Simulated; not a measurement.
# Al6Fe5Co: a trial structure relaxed, part 4 of 4

Aim: relax a trial structure of Al6Fe5Co and see where it ends.

DFT PBE, scalar-relativistic, plane waves, PAW. The steps go on from the part before.

**5. Changing settings: occupations.method tetrahedron_uncorrected, mixing.algorithm msr1, mixing.beta 0.5, width left out**

Contents of input.yaml:

```yaml
crystal:
  lattice:
    - [2.868929785, 0.0, 0.0]
    - [0.0, 2.868929785, 0.0]
    - [0.0, 0.0, 17.2362829168]
  atoms:
    - { symbol: Al, position: [0.0, 0.0, 0.5835086502] }
    - { symbol: Al, position: [0.0, 0.0, 0.4164913498] }
    - { symbol: Al, position: [0.0, 0.0, 0.2493544858] }
    - { symbol: Al, position: [0.0, 0.0, 0.0833318741] }
    - { symbol: Al, position: [0.0, 0.0, 0.9166681259] }
    - { symbol: Al, position: [0.0, 0.0, 0.7506455142] }
    - { symbol: Fe, position: [0.5, 0.5, 0.5], spin: 0.8 }
    - { symbol: Fe, position: [0.5, 0.5, 0.3328057709], spin: 0.8 }
    - { symbol: Fe, position: [0.5, 0.5, 0.1664534042], spin: 0.8 }
    - { symbol: Fe, position: [0.5, 0.5, 0.8335465958], spin: 0.8 }
    - { symbol: Fe, position: [0.5, 0.5, 0.6671942291], spin: 0.8 }
    - { symbol: Co, position: [0.5, 0.5, 0.0] }
basis:
  ecutwfc: 420
kpoints:
  mp_grid: { grid: [14, 14, 4] }
hamiltonian:
  xc: pbe
scf:
  occupations: { method: tetrahedron_uncorrected }
  mixing: { algorithm: msr1, beta: 0.5 }
output:
  forces: true
  eigenvalues: true
  stress: true
magnetization:
  spin_polarized: true
```

Command:

```
dft run input.yaml --threads 1 --pin off --max-ram 2560MiB --backend cpu --events-out ev --progress --plain --runs-dir out
```

Standard output:

```text
Warning: RAYON_NUM_THREADS=1 ignored (pool sized by the plan → 1); use --threads N
Engine: dft, aarch64-unknown-linux-gnu
Pseudopotentials: kind: paw
Pseudopotential: Al, paw, valence charge 3, recommended cutoff 420 eV (normal), Al.paw
Pseudopotential: Fe, paw, valence charge 16, recommended cutoff 420 eV (normal), Fe.paw
Pseudopotential: Co, paw, valence charge 17, recommended cutoff 420 eV (normal), Co.paw
Functional definition: PBE
  parameter kappa = 0.804
  parameter beta = 0.06672455060314922
  exchange = pbe_x(kappa = kappa, mu = beta*pi^2/3)
  correlation = pbe_c(beta = beta)
Crystal: 12 atoms, lattice volume = 141.868 Å³
Basis set: ecut = 420 eV, 2765 PW (Γ), exchange–correlation on 40×40×240 points (8 copies of the dense FFT grid, shifted against one another)
Bands: 72, of which v1, the nominal top of the filled ones, is band 58 counted from 1 (57 counted from 0)
Symmetry: 16 space group operations
Space group: P4/mmm (ITA 123), of the structure as read, at distance tolerance 5.2e-5 Å
Magnetic group: BNS 123.339 (UNI 999), of the structure as read, at distance tolerance 5.2e-5 Å
k-points: 108 of 784
Non-local potential: Al, projectors of the file, l = 0: 2, l = 1: 2, l = 2: 1
Non-local potential: Fe, projectors of the file, l = 0: 3, l = 1: 2, l = 2: 3, l = 3: 1
Non-local potential: Co, projectors of the file, l = 0: 3, l = 1: 2, l = 2: 3, l = 3: 1
PAW form: soft (Blöchl's): semilocal exchange-correlation on the pseudo side does not see the compensation charge
PAW one-centre angular grid: Al, 110 points (default); XC on 64 Gauss nodes
PAW one-centre angular grid: Fe, 590 points (default); XC on 64 Gauss nodes
PAW one-centre angular grid: Co, 590 points (default); XC on 64 Gauss nodes
Initial density: superposition of atomic densities (chi_scale 0.1, normalization cell)
Starting moments: Σ|m| = 4 μB on 5 of 12 sites
Initial wavefunctions: pseudopotential atomic-orbital guess
Functional: x = pbe(κ = 0.804, μ = 0.2195149727645171), c = pbe(β = 0.06672455060314922)
SCF iter   1: F=—  HF=-30759.569572 eV  |F-HF|=—  |Δ(HF+E_count)|=         —  Δρ=2.90e-2 (↑2.90e-2 ↓2.77e-2)  dr2=4.92e0  dr2_m=6.65e-2  M=3.245 μB ∫|m|=3.630 μB  β_m=0.50  ethr=3.10e-3  ⟨swp⟩=6.5  Hψ=57813  notcnv=0  defer=108
preconditioner: auto → Kerker (q_TF=auto, 2.634 Å⁻¹)  [metal: no gap  n_scr=50 (ndim 8)  ℏωp=25.5 eV  f_vac=0.000]
spin=Collinear: Kerker preconditioning applied to the charge; magnetization (m = ρ↑ − ρ↓) channel mixes plain (no charge-response kernel on spin).
SCF iter   2: F=—  HF=-30758.962682 eV  |F-HF|=—  |Δ(HF+E_count)|=   6.07e-1  Δρ=4.01e-2 (↑3.87e-2 ↓4.01e-2)  dr2=9.81e0  dr2_m=7.62e-2  M=3.301 μB ∫|m|=3.701 μB  β_m=0.50  ethr=3.10e-3  ⟨swp⟩=2.2  Hψ=24702  notcnv=0  defer=1444
SCF iter   3: F=—  HF=-30758.785558 eV  |F-HF|=—  |Δ(HF+E_count)|=   1.77e-1  Δρ=6.21e-2 (↑3.23e-2 ↓6.21e-2)  dr2=2.22e1  dr2_m=5.10e-1  M=3.458 μB ∫|m|=3.946 μB  β_m=0.50  ethr=3.10e-3  ⟨swp⟩=2.3  Hψ=25036  notcnv=0  defer=1443
SCF iter   4: F=—  HF=-30759.834999 eV  |F-HF|=—  |Δ(HF+E_count)|=    1.05e0  Δρ=1.10e-1 (↑5.30e-2 ↓1.10e-1)  dr2=7.09e1  dr2_m=1.20e0  M=3.283 μB ∫|m|=3.801 μB  β_m=0.50  ethr=3.10e-3  ⟨swp⟩=2.7  Hψ=30179  notcnv=0  defer=1437
SCF iter   5: F=—  HF=-30758.725362 eV  |F-HF|=—  |Δ(HF+E_count)|=    1.11e0  Δρ=8.32e-2 (↑5.42e-2 ↓8.32e-2)  dr2=3.06e1  dr2_m=4.94e-1  M=2.941 μB ∫|m|=3.490 μB  β_m=0.50  ethr=3.10e-3  ⟨swp⟩=3.0  Hψ=23810  notcnv=0  defer=1435
SCF iter   6: F=—  HF=-30757.916405 eV  |F-HF|=—  |Δ(HF+E_count)|=   8.09e-1  Δρ=8.85e-3 (↑4.29e-3 ↓8.85e-3)  dr2=2.11e-1  dr2_m=3.32e-2  M=3.282 μB ∫|m|=3.756 μB  β_m=1.00  ethr=3.10e-3  ⟨swp⟩=2.2  Hψ=22627  notcnv=0  defer=1426
SCF iter   7: F=—  HF=-30757.937406 eV  |F-HF|=—  |Δ(HF+E_count)|=   2.10e-2  Δρ=1.96e-2 (↑7.11e-3 ↓1.96e-2)  dr2=1.89e0  dr2_m=6.24e-2  M=3.322 μB ∫|m|=3.837 μB  β_m=0.50  ethr=1.83e-4  ⟨swp⟩=2.1  Hψ=20017  notcnv=0  defer=1421
SCF iter   8: F=—  HF=-30757.909249 eV  |F-HF|=—  |Δ(HF+E_count)|=   2.82e-2  Δρ=4.20e-3 (↑3.98e-3 ↓4.20e-3)  dr2=1.43e-1  dr2_m=2.78e-3  M=3.335 μB ∫|m|=3.872 μB  β_m=1.00  ethr=1.83e-4  ⟨swp⟩=2.1  Hψ=18264  notcnv=0  defer=1421
SCF iter   9: F=—  HF=-30757.906389 eV  |F-HF|=—  |Δ(HF+E_count)|=   2.86e-3  Δρ=5.27e-3 (↑1.60e-3 ↓5.27e-3)  dr2=8.53e-2  dr2_m=1.23e-2  M=3.351 μB ∫|m|=3.925 μB  β_m=0.50  ethr=1.24e-4  ⟨swp⟩=2.0  Hψ=15682  notcnv=0  defer=1421
SCF iter  10: F=—  HF=-30757.907598 eV  |F-HF|=—  |Δ(HF+E_count)|=   1.21e-3  Δρ=3.47e-3 (↑1.19e-3 ↓3.47e-3)  dr2=2.00e-2  dr2_m=6.66e-3  M=3.360 μB ∫|m|=3.953 μB  β_m=0.50  ethr=7.42e-5  ⟨swp⟩=1.5  Hψ=14517  notcnv=0  defer=1421
SCF iter  11: F=—  HF=-30757.908291 eV  |F-HF|=—  |Δ(HF+E_count)|=   6.93e-4  Δρ=1.65e-3 (↑1.27e-3 ↓1.65e-3)  dr2=1.61e-3  dr2_m=2.71e-3  M=3.365 μB ∫|m|=3.974 μB  β_m=0.50  ethr=1.74e-5  ⟨swp⟩=1.8  Hψ=15206  notcnv=0  defer=1421
SCF iter  12: F=—  HF=-30757.908795 eV  |F-HF|=—  |Δ(HF+E_count)|=   5.03e-4  Δρ=1.84e-3 (↑9.31e-4 ↓1.84e-3)  dr2=2.86e-3  dr2_m=2.43e-3  M=3.369 μB ∫|m|=3.992 μB  β_m=0.50  ethr=1.40e-6  ⟨swp⟩=2.1  Hψ=19688  notcnv=0  defer=1421
Mixer restart at iter 12: flushing history
spin-set hold released at iteration 12 (site moments contracting): the magnetisation degrees of freedom join the quasi-Newton model from the next iteration; the mixer history was flushed
SCF iter  13: F=—  HF=-30757.910396 eV  |F-HF|=—  |Δ(HF+E_count)|=   1.60e-3  Δρ=3.23e-3 (↑2.32e-3 ↓3.23e-3)  dr2=5.70e-2  dr2_m=1.02e-3  M=3.369 μB ∫|m|=4.003 μB  β_m=0.23  ethr=1.40e-6  ⟨swp⟩=2.8  Hψ=25072  notcnv=0  defer=1421  recentre
SCF iter  14: F=—  HF=-30757.909610 eV  |F-HF|=—  |Δ(HF+E_count)|=   7.87e-4  Δρ=3.77e-3 (↑5.67e-4 ↓3.77e-3)  dr2=3.35e-2  dr2_m=4.84e-3  M=3.370 μB ∫|m|=4.002 μB  β_m=0.02  ethr=1.40e-6  ⟨swp⟩=3.1  Hψ=27544  notcnv=0  defer=1421
SCF iter  15: F=—  HF=-30757.909003 eV  |F-HF|=—  |Δ(HF+E_count)|=   6.07e-4  Δρ=1.12e-3 (↑9.53e-4 ↓1.12e-3)  dr2=3.86e-4  dr2_m=1.36e-3  M=3.371 μB ∫|m|=4.005 μB  β_m=0.01  ethr=1.40e-6  ⟨swp⟩=2.2  Hψ=20655  notcnv=0  defer=1421
SCF iter  16: F=—  HF=-30757.909105 eV  |F-HF|=—  |Δ(HF+E_count)|=   1.02e-4  Δρ=9.75e-4 (↑9.75e-4 ↓8.33e-4)  dr2=1.16e-4  dr2_m=1.04e-3  M=3.372 μB ∫|m|=4.011 μB  β_m=0.04  ethr=3.36e-7  ⟨swp⟩=2.0  Hψ=16897  notcnv=0  defer=1421
SCF iter  17: F=—  HF=-30757.909490 eV  |F-HF|=—  |Δ(HF+E_count)|=   3.85e-4  Δρ=5.82e-4 (↑5.82e-4 ↓4.66e-4)  dr2=1.28e-4  dr2_m=3.42e-4  M=3.378 μB ∫|m|=4.043 μB  β_m=0.12  ethr=1.01e-7  ⟨swp⟩=2.6  Hψ=25460  notcnv=0  defer=1421
SCF iter  18: F=—  HF=-30757.909599 eV  |F-HF|=—  |Δ(HF+E_count)|=   1.09e-4  Δρ=2.01e-4 (↑2.01e-4 ↓1.40e-4)  dr2=3.24e-4  dr2_m=3.06e-5  M=3.385 μB ∫|m|=4.079 μB  β_m=0.23  ethr=1.01e-7  ⟨swp⟩=2.9  Hψ=26919  notcnv=0  defer=1421
SCF iter  19: F=—  HF=-30757.909616 eV  |F-HF|=—  |Δ(HF+E_count)|=   1.74e-5  Δρ=2.12e-4 (↑2.03e-4 ↓2.12e-4)  dr2=3.88e-4  dr2_m=2.65e-5  M=3.384 μB ∫|m|=4.078 μB  β_m=0.26  ethr=1.01e-7  ⟨swp⟩=2.0  Hψ=15993  notcnv=0  defer=1425
SCF iter  20: F=—  HF=-30757.909633 eV  |F-HF|=—  |Δ(HF+E_count)|=   1.70e-5  Δρ=2.76e-4 (↑9.43e-5 ↓2.76e-4)  dr2=6.57e-4  dr2_m=2.42e-5  M=3.383 μB ∫|m|=4.076 μB  β_m=0.23  ethr=1.01e-7  ⟨swp⟩=2.1  Hψ=19353  notcnv=0  defer=1425
SCF iter  21: F=—  HF=-30757.909643 eV  |F-HF|=—  |Δ(HF+E_count)|=   9.92e-6  Δρ=6.91e-5 (↑4.21e-5 ↓6.91e-5)  dr2=9.09e-6  dr2_m=2.50e-6  M=3.381 μB ∫|m|=4.075 μB  β_m=0.45  ethr=1.01e-7  ⟨swp⟩=2.0  Hψ=17396  notcnv=0  defer=1425
SCF iter  22: F=—  HF=-30757.909756 eV  |F-HF|=—  |Δ(HF+E_count)|=   1.12e-4  Δρ=9.61e-5 (↑4.18e-5 ↓9.61e-5)  dr2=4.37e-5  dr2_m=1.96e-6  M=3.381 μB ∫|m|=4.075 μB  β_m=0.45  ethr=7.90e-9  ⟨swp⟩=2.1  Hψ=18642  notcnv=0  defer=1426
SCF iter  23: F=—  HF=-30757.909756 eV  |F-HF|=—  |Δ(HF+E_count)|=   6.07e-8  Δρ=3.14e-5 (↑3.14e-5 ↓2.68e-5)  dr2=2.51e-6  dr2_m=3.19e-7  M=3.381 μB ∫|m|=4.075 μB  β_m=0.39  ethr=7.90e-9  ⟨swp⟩=2.1  Hψ=20912  notcnv=0  defer=1426
SCF iter  24: F=—  HF=-30757.909756 eV  |F-HF|=—  |Δ(HF+E_count)|=   1.04e-7  Δρ=1.63e-5 (↑6.98e-6 ↓1.63e-5)  dr2=6.28e-7  dr2_m=8.59e-8  M=3.381 μB ∫|m|=4.075 μB  β_m=0.70  ethr=2.18e-9  ⟨swp⟩=2.1  Hψ=21442  notcnv=0  defer=1426
SCF iter  25: F=—  HF=-30757.909756 eV  |F-HF|=—  |Δ(HF+E_count)|=   3.49e-8  Δρ=1.21e-5 (↑1.02e-5 ↓1.21e-5)  dr2=1.01e-6  dr2_m=3.85e-8  M=3.380 μB ∫|m|=4.075 μB  β_m=0.81  ethr=5.46e-10  ⟨swp⟩=2.0  Hψ=19894  notcnv=0  defer=1426
SCF iter  26: F=—  HF=-30757.909756 eV  |F-HF|=—  |Δ(HF+E_count)|=   5.08e-9  Δρ=1.49e-5 (↑4.35e-6 ↓1.49e-5)  dr2=1.21e-6  dr2_m=4.34e-8  M=3.380 μB ∫|m|=4.075 μB  β_m=0.76  ethr=5.46e-10  ⟨swp⟩=2.0  Hψ=20164  notcnv=0  defer=1426
SCF iter  27: F=—  HF=-30757.909756 eV  |F-HF|=—  |Δ(HF+E_count)|=   2.59e-9  Δρ=1.32e-5 (↑5.04e-6 ↓1.32e-5)  dr2=8.06e-7  dr2_m=2.58e-8  M=3.380 μB ∫|m|=4.075 μB  β_m=0.73  ethr=5.46e-10  ⟨swp⟩=2.0  Hψ=15496  notcnv=0  defer=1426
SCF iter  28: F=—  HF=-30757.909756 eV  |F-HF|=—  |Δ(HF+E_count)|=   4.18e-8  Δρ=2.66e-5 (↑9.27e-6 ↓2.66e-5)  dr2=4.76e-6  dr2_m=1.14e-7  M=3.380 μB ∫|m|=4.075 μB  β_m=0.44  ethr=5.46e-10  ⟨swp⟩=2.1  Hψ=19251  notcnv=0  defer=1426  recentre
SCF iter  29: F=-30757.909756 eV  HF=-30757.909756 eV  |F-HF|=1.33e-8  |Δ(HF+E_count)|=   5.81e-8  Δρ=1.95e-6 (↑4.21e-7 ↓1.95e-6)  dr2=1.35e-8  dr2_m=8.82e-10  M=3.380 μB ∫|m|=4.075 μB  ethr=8.70e-11  ⟨swp⟩=6.9  Hψ=60217  notcnv=0
SCF 1 converged in 29 iterations: F = -30757.909756 eV  dr2 = 1.35e-8
SCF converged after 29 iterations
Magnetization: 3.3803 μB (59.1901 up, 55.8099 down)
Absolute magnetization: 4.0758 μB (∫|ρ↑−ρ↓|, with the PAW one-centre terms)
Spin contamination: 0.0869 ħ² per cell (⟨S²⟩ above its minimum at these occupations)
Per-site moments (μB) at R_I (Å): [(-0.0274353768968578, 1.0260551034247636), (-0.02743537689685791, 1.0260551034247631), (-0.027432181846163174, 1.0235614473469823), (-0.011611572757203687, 1.0244648346820824), (-0.011611572757203804, 1.0244648346820822), (-0.027432181846163098, 1.0235614473469825), (0.7132231573059926, 1.0260551034247631), (0.7639222383581155, 1.02581914014905), (0.6869278011725666, 1.0235614473469823), (0.6869278011725665, 1.0235614473469825), (0.7639222383581157, 1.02581914014905), (-0.08376987345108984, 1.0253283059842389)]
Free energy (F): -30757.909756 eV
Harris-Foulkes:  -30757.909756 eV  (|F-HF|=1.33e-8)
Internal energy: -30757.908763 eV  (E = F + TS)
E sigma→0 (E₀):  -30757.909756 eV
Entropy (-TS):   -0.000993 eV (-0.083 meV/atom)
Fermi energy:    14.101429 eV
--- Per-component energies (eV) ---
  E_band       = -1521.494167
  E_kinetic    = 2392.849304
  E_local      = -17431.979481  (includes V_loc(G=0)·N_el)
  E_nonlocal   = 1598.542420
  E_hartree    = 7542.741481
  E_xc         = -1000.719513
  E_vxc        = -1156.309232  (∫ρ·V_xc dr)
  E_paw        = -11152.914026  (= ΣΔE_a)
  E_vpaw       = -2010.076644  (= ΣTr[D̂ρ^β])
  E_aug_tail   = 0.003854  (compensation charges beyond the density's cutoff)
  E_ewald      = -12706.432803
  E_smearing   = -0.000993  (= −TS)
  E_closure    = -0.000000  (closes the sum)
  Σ components = -30757.909756   (vs F -30757.909756, Δ=0.00e0)
--- Forces (eV/Å), atoms counted from 1 ---
  atom   1  Al     0.00000000     0.00000000    -0.00097401
  atom   2  Al     0.00000000     0.00000000     0.00097401
  atom   3  Al     0.00000000     0.00000000    -0.00793324
  atom   4  Al     0.00000000     0.00000000    -0.02734201
  atom   5  Al     0.00000000     0.00000000     0.02734201
  atom   6  Al     0.00000000     0.00000000     0.00793324
  atom   7  Fe     0.00000000    -0.00000000     0.00000000
  atom   8  Fe     0.00000000     0.00000000    -0.00547562
  atom   9  Fe     0.00000000     0.00000000     0.01456494
  atom  10  Fe     0.00000000     0.00000000    -0.01456494
  atom  11  Fe     0.00000000     0.00000000     0.00547562
  atom  12  Co     0.00000000    -0.00000000     0.00000000
  max |Σ_I F_I| component: 4.34e-18 eV/Å
--- Stress (GPa, compression-positive) ---
        0.195145       0.000000       0.000000
        0.000000       0.195145       0.000000
        0.000000       0.000000       0.045107
  P = ⅓ Tr σ = 0.1451 GPa (1.451 kbar)
--- Band table (eV; the first three rows and the last of 216) ---
  k-point 0 ↑: bands = ["-80.2968", "-72.6268", "-72.6267", "-72.5685", "-72.5572", "-72.5572", "-43.6365", "-43.5796", "-43.5796", "-38.7398", "-38.7349", "-38.6817", "-38.6817", "-38.6817", "-38.6817", "-38.6727", "-38.6716", "-38.6493", "-38.6337", "-38.6337", "-38.6073", "-38.6073", "-38.6073", "-38.6073", "3.5819", "4.0839", "4.1424", "5.6002", "5.6256", "7.8002", "7.9893", "10.3075", "10.3332", "11.4360", "11.4369", "11.5427", "11.5608", "11.7042", "11.7051", "12.0111", "12.0247", "12.1848", "12.7525", "12.7525", "12.9502", "12.9502", "12.9600", "12.9600", "13.4089", "13.4089", "13.4358", "13.4358", "13.6112", "13.6939", "13.6939", "13.7251", "13.7479", "13.8126", "13.8442", "13.8549", "14.9003", "15.2853", "15.3976", "17.5979", "17.5988", "20.3701", "20.4074", "20.4074", "21.1022", "21.1022", "21.1615", "21.1615"]
  k-point 1 ↑: bands = ["-80.2968", "-72.6268", "-72.6267", "-72.5685", "-72.5572", "-72.5572", "-43.6365", "-43.5796", "-43.5796", "-38.7398", "-38.7349", "-38.6817", "-38.6817", "-38.6817", "-38.6817", "-38.6727", "-38.6715", "-38.6493", "-38.6337", "-38.6337", "-38.6073", "-38.6073", "-38.6073", "-38.6073", "3.6119", "3.8892", "4.4014", "5.1539", "6.1222", "7.2655", "8.5398", "9.7767", "10.7675", "11.3120", "11.4996", "11.5408", "11.5704", "11.6444", "11.7754", "11.9412", "12.0860", "12.1732", "12.7655", "12.7655", "12.8705", "12.8705", "13.0561", "13.0561", "13.3045", "13.3045", "13.5298", "13.5298", "13.6112", "13.6748", "13.6748", "13.7247", "13.7486", "13.8116", "13.8461", "13.8536", "14.9118", "15.1281", "15.6897", "16.8327", "18.4402", "20.0347", "20.4524", "20.4524", "20.8306", "20.8306", "21.5034", "21.5034"]
  k-point 2 ↑: bands = ["-80.2968", "-72.6268", "-72.6267", "-72.5685", "-72.5572", "-72.5572", "-43.6365", "-43.5796", "-43.5796", "-38.7398", "-38.7349", "-38.6817", "-38.6817", "-38.6817", "-38.6817", "-38.6728", "-38.6715", "-38.6493", "-38.6337", "-38.6337", "-38.6073", "-38.6073", "-38.6073", "-38.6073", "3.6712", "3.7662", "4.7275", "4.7697", "6.6721", "6.6796", "9.1693", "9.1739", "11.0953", "11.0986", "11.5224", "11.5360", "11.5983", "11.5992", "11.8362", "11.8785", "12.1370", "12.1414", "12.7954", "12.7954", "12.8163", "12.8163", "13.1413", "13.1413", "13.2138", "13.2138", "13.6031", "13.6031", "13.6112", "13.6315", "13.6315", "13.7243", "13.7493", "13.8106", "13.8494", "13.8510", "14.9305", "15.0498", "16.1439", "16.2276", "19.2783", "19.3096", "20.5489", "20.5489", "20.6487", "20.6487", "21.9158", "21.9158"]
  k-point 107 ↓: bands = ["-80.3964", "-71.7825", "-71.7825", "-71.7688", "-71.7669", "-71.7656", "-43.7317", "-43.7317", "-43.7025", "-37.9217", "-37.9217", "-37.9217", "-37.9217", "-37.9147", "-37.9123", "-37.9123", "-37.9111", "-37.9094", "-37.9094", "-37.9079", "-37.9079", "-37.8924", "-37.8730", "-37.8568", "9.3703", "9.4721", "9.9490", "10.0174", "10.6242", "10.7270", "10.7270", "10.7301", "10.8987", "10.8987", "11.1885", "11.1885", "11.2310", "11.2310", "11.7477", "11.7477", "11.7489", "11.8002", "11.8002", "11.9839", "12.8923", "13.0684", "13.6717", "13.6717", "13.9382", "13.9382", "14.0565", "14.4633", "14.7274", "15.0423", "15.0423", "15.1151", "15.1151", "15.1179", "15.1271", "15.1363", "15.1491", "15.1553", "16.6109", "16.6109", "16.6775", "16.6775", "16.8940", "17.1476", "17.3346", "17.5899", "17.6512", "17.6906"]
```

It took 5 min on 1 thread of Arm Neoverse V2, shared host; peak memory 1.5 GiB.

| run | ending | energy change | pressure (GPa) | gap (eV) | abs. moment (μB) | force (eV/Å) | cycles | time |
| --- | --- | --- | --- | --- | --- | --- | --- | --- |
| step 4 | converged | 0 | 0.0 | 0.00 | 3.89 | 0.00 | - | 16 min |
| variant | converged | +5.2 meV/atom (σ→0) | 0.1 | 0.00 | 4.08 | 0.03 | 29 | 5 min |

Changing the smearing and mixing moves the energy by +5.2 meV/atom (σ→0 values), and the absolute moment goes from 3.89 to 4.08 μB and the largest force goes from 0.00 to 0.03 eV/Å.

**6. Outcome**

What follows sums up all 4 parts. Changes of volume or cell count from the first structure of part 1.

```
                              quantity                                                                       value
symmetry at the end (tolerance 0.05 Å)                                                space group P4/mmm (No. 123)
                     conventional cell  a = 2.869 Å, b = 2.869 Å, c = 17.236 Å, α = 90.00°, β = 90.00°, γ = 90.00°
                                volume                                                               11.82 Å³/atom
              energy over the elements                                                               -0.36 eV/atom
                       gap on the mesh                                                                none (metal)
                          total moment                                                                3.19 μB/cell
```

What this shows: The space group P4/mmm (No. 123) is kept, and the volume per atom shrinks by 11.8 % from the first guess. A negative formation energy is needed for stability but isn't enough; other structures and compounds were not set against it here. No finished test with a distortion of lower symmetry is shown, so the end may be a saddle point. Other magnetic orders were not searched.
